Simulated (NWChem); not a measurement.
```csv
,SMILES,formula,geometry optimised at
A,P#N,PN,PBE0/def2-SVP
B,c1ncncn1,C3H3N3,PBE0/def2-SVP
C,CC(F)F,C2H4F2,PBE0/def2-SVP
D,O1COCOC1,C3H6O3,PBE0/def2-SVP
```

**Question.** Rank by dipole moment, lowest first, as NWChem gives it at PBE0/def2-TZVPD. Flexible species stand in one conformer each, which need not be the lowest.

**Answer.** B (0.00 D), D (1.87 D), C (2.18 D), A (2.86 D)
